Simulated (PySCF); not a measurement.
**C2H3Ge (SMILES [C]#[C][GeH3]): NEVPT2(3,3)/cc-pVDZ**

Aim: the vertical doublet–quartet gap of C2H3Ge at NEVPT2(3,3)/cc-pVDZ, from 2 runs. 

The calculation is run with PySCF 2.14.0.

2 further runs of the same task are left out: 2 set aside as unsound or not needed.

## 1. Starting point

The species is C2H3Ge (6 atoms), meant as a doublet with charge 0. SMILES: `[C]#[C][GeH3]`. Geometry: relaxed at PBE0-D4/def2-TZVP.

Bond lengths: C1–C2 1.211 Å, C2–Ge3 1.905 Å, Ge3–H4 1.532 Å, Ge3–H5 1.532 Å, Ge3–H6 1.532 Å. Angles: C1–C2–Ge3 180.0°, C2–Ge3–H4 108.1°, C2–Ge3–H5 108.1°, C2–Ge3–H6 108.1°, H4–Ge3–H5 110.8°, H4–Ge3–H6 110.8°, H5–Ge3–H6 110.8°.

## 2. A single-point energy at NEVPT2(3,3)/cc-pVDZ

Contents of calc.py:

```python
import numpy
from pyscf import gto, scf, mp, mcscf, mrpt

mol = gto.Mole()
mol.atom = '''
C    1.063000  -1.993700   1.127200
C    0.554800  -1.039400   0.581600
Ge  -0.244200   0.461100  -0.277700
H   -1.482100  -0.028100  -1.035900
H    0.783700   1.059700  -1.242900
H   -0.633000   1.476400   0.801400
'''
mol.verbose = 4
mol.charge = 0
mol.max_memory = 1860
mol.basis = 'cc-pvdz'
mol.spin = 1
mol.build()

mf = scf.ROHF(mol)
mf.conv_tol = 1e-10
mf.kernel()
if not mf.converged:
    mf = mf.newton().run(mf.mo_coeff, mf.mo_occ)

pt = mp.MP2(scf.addons.convert_to_uhf(mf)).run()
noons, natorbs = mcscf.addons.make_natural_orbitals(pt)
print('natural occupations', numpy.round(noons[:40], 4))
cas = mcscf.CASSCF(mf, 3, 3)
cas.fix_spin_(ss=0.75)
cas.natorb = True
cas.kernel(natorbs)
e_pt2 = mrpt.NEVPT(cas).kernel()
e_final = cas.e_tot + e_pt2
print('E(%s) = %.9f' % ('NEVPT2', e_final))
```

The run is started by

```sh
$ OMP_NUM_THREADS=1 python calc.py
```

What it wrote:

```text
PySCF version 2.14.0

[... 68 lines left out ...]
converged SCF energy = -2152.64832110886
[... 34 lines left out ...]
sorting_mo_energy = False
[... 30 lines left out ...]
1-step CASSCF converged in   8 macro (118 JK  25 micro) steps
[... 2 lines left out ...]
Natural orbital (expansion on meta-Lowdin AOs) in CAS space
[... 11 lines left out ...]
CASSCF energy = -2152.67688939872
[... 2 lines left out ...]
******** <class 'pyscf.mrpt.nevpt2.NEVPT'> ********
NEVPT2 (2e+1e, 3o), ncore = 22, nvir = 45
root = 0
Natural occ [1.91769114 1.         0.08230886]
Natural orbital (expansion on meta-Lowdin AOs) in CAS space
               #1        #2        #3
0 C 1s          -0.00000   0.00181   0.00000
0 C 2s           0.00001   0.60205  -0.00033
0 C 3s          -0.00006   0.03885  -0.00002
[... 66 lines of this table left out ...]
5 H 2pz          0.00218  -0.00016   0.00251
<CAS-nat-orb|mo-hf>  23     22       0.56056403
<CAS-nat-orb|mo-hf>  23     23       0.77652292
<CAS-nat-orb|mo-hf>  24     24      -0.99972994
<CAS-nat-orb|mo-hf>  25     25       0.57830516
<CAS-nat-orb|mo-hf>  25     30      -0.60090033
Sr    (-1)',   E = -0.00477976120981
Si    (+1)',   E = -0.00263079360099
Sijrs (0)  ,   E = -0.20756864212325
Sijr  (+1) ,   E = -0.01166475654475
Srsi  (-1) ,   E = -0.04998492457339
Srs   (-2) ,   E = -0.00876548220494
Sij   (+2) ,   E = -0.00072594633257
Sir   (0)' ,   E = -0.04725791588891
Nevpt2 Energy = -0.333378222478619
E(NEVPT2) = -2153.010267621
```

Wall time 7.5 s (1 thread of Arm Neoverse V2, shared host); peak memory 0.22 GiB.

## 3. The quartet at the same level

Contents of job.py:

```python
import numpy
from pyscf import gto, scf, mp, mcscf, mrpt

mol = gto.M(
    atom='''
C      1.063000    -1.993700     1.127200
C      0.554800    -1.039400     0.581600
Ge    -0.244200     0.461100    -0.277700
H     -1.482100    -0.028100    -1.035900
H      0.783700     1.059700    -1.242900
H     -0.633000     1.476400     0.801400
''',
    basis='cc-pvdz',
    max_memory=1860,
    spin=3,
    charge=0,
    verbose=3,
)

mf = scf.ROHF(mol)
mf.conv_tol = 1e-10
mf.kernel()
if not mf.converged:
    mf = mf.newton().run(mf.mo_coeff, mf.mo_occ)

pt = mp.MP2(scf.addons.convert_to_uhf(mf)).run()
noons, natorbs = mcscf.addons.make_natural_orbitals(pt)
print('natural occupations', numpy.round(noons[:40], 4))
cas = mcscf.CASSCF(mf, 3, 3)
cas.fix_spin_(ss=3.75)
cas.natorb = True
cas.kernel(natorbs)
e_pt2 = mrpt.NEVPT(cas).kernel()
etot = cas.e_tot + e_pt2
print('E(%s) = %.9f' % ('NEVPT2', etot))
```

The run is started by

```sh
$ OMP_NUM_THREADS=1 python job.py
```

What it wrote:

```text
converged SCF energy = -2152.50135145001
E(UMP2) = -2152.79825927917  E_corr = -0.296907829160073
E(SCS-UMP2) = -2152.79532662005  E_corr = -0.293975170034936
natural occupations [2.     2.     2.     2.     2.     1.9999 1.9998 1.9998 1.9996 1.9996
 1.9995 1.9984 1.9983 1.9983 1.9983 1.9983 1.9817 1.9779 1.973  1.9725
 1.9636 1.9478 0.9965 0.9944 0.9886 0.037  0.0209 0.014  0.014  0.0138
 0.0128 0.0089 0.0079 0.0071 0.0064 0.0062 0.0061 0.0051 0.0048 0.0044]
CASSCF energy = -2152.50135145007
CASCI E = -2152.50135145007  E(CI) = -2.53195831238872  S^2 = 3.7500000
Sr    (-1)',   E = -0.00000000016318
Si    (+1)',   E = -0.00000000000863
Sijrs (0)  ,   E = -0.20544594111240
Sijr  (+1) ,   E = -0.01407843251210
Srsi  (-1) ,   E = -0.05893756171721
Srs   (-2) ,   E = -0.00511088501705
Sij   (+2) ,   E = -0.00014758547613
Sir   (0)' ,   E = -0.01880670282454
Nevpt2 Energy = -0.302527108831232
E(NEVPT2) = -2152.803878559
```

It took 3.3 s on 1 thread of Arm Neoverse V2, shared host; peak memory 0.22 GiB.

## 4. Outcome

At NEVPT2(3,3)/cc-pVDZ:

```
                                        quantity           value
                           doublet: total energy  -2153.01027 Eh
   doublet: dipole moment (Hartree–Fock density)          0.93 D
                           quartet: total energy  -2152.80388 Eh
   quartet: dipole moment (Hartree–Fock density)          0.31 D
vertical energy of the quartet above the doublet        5.616 eV
```

**Reading.** At this shape the quartet lies 5.62 eV (542 kJ/mol) above the doublet.
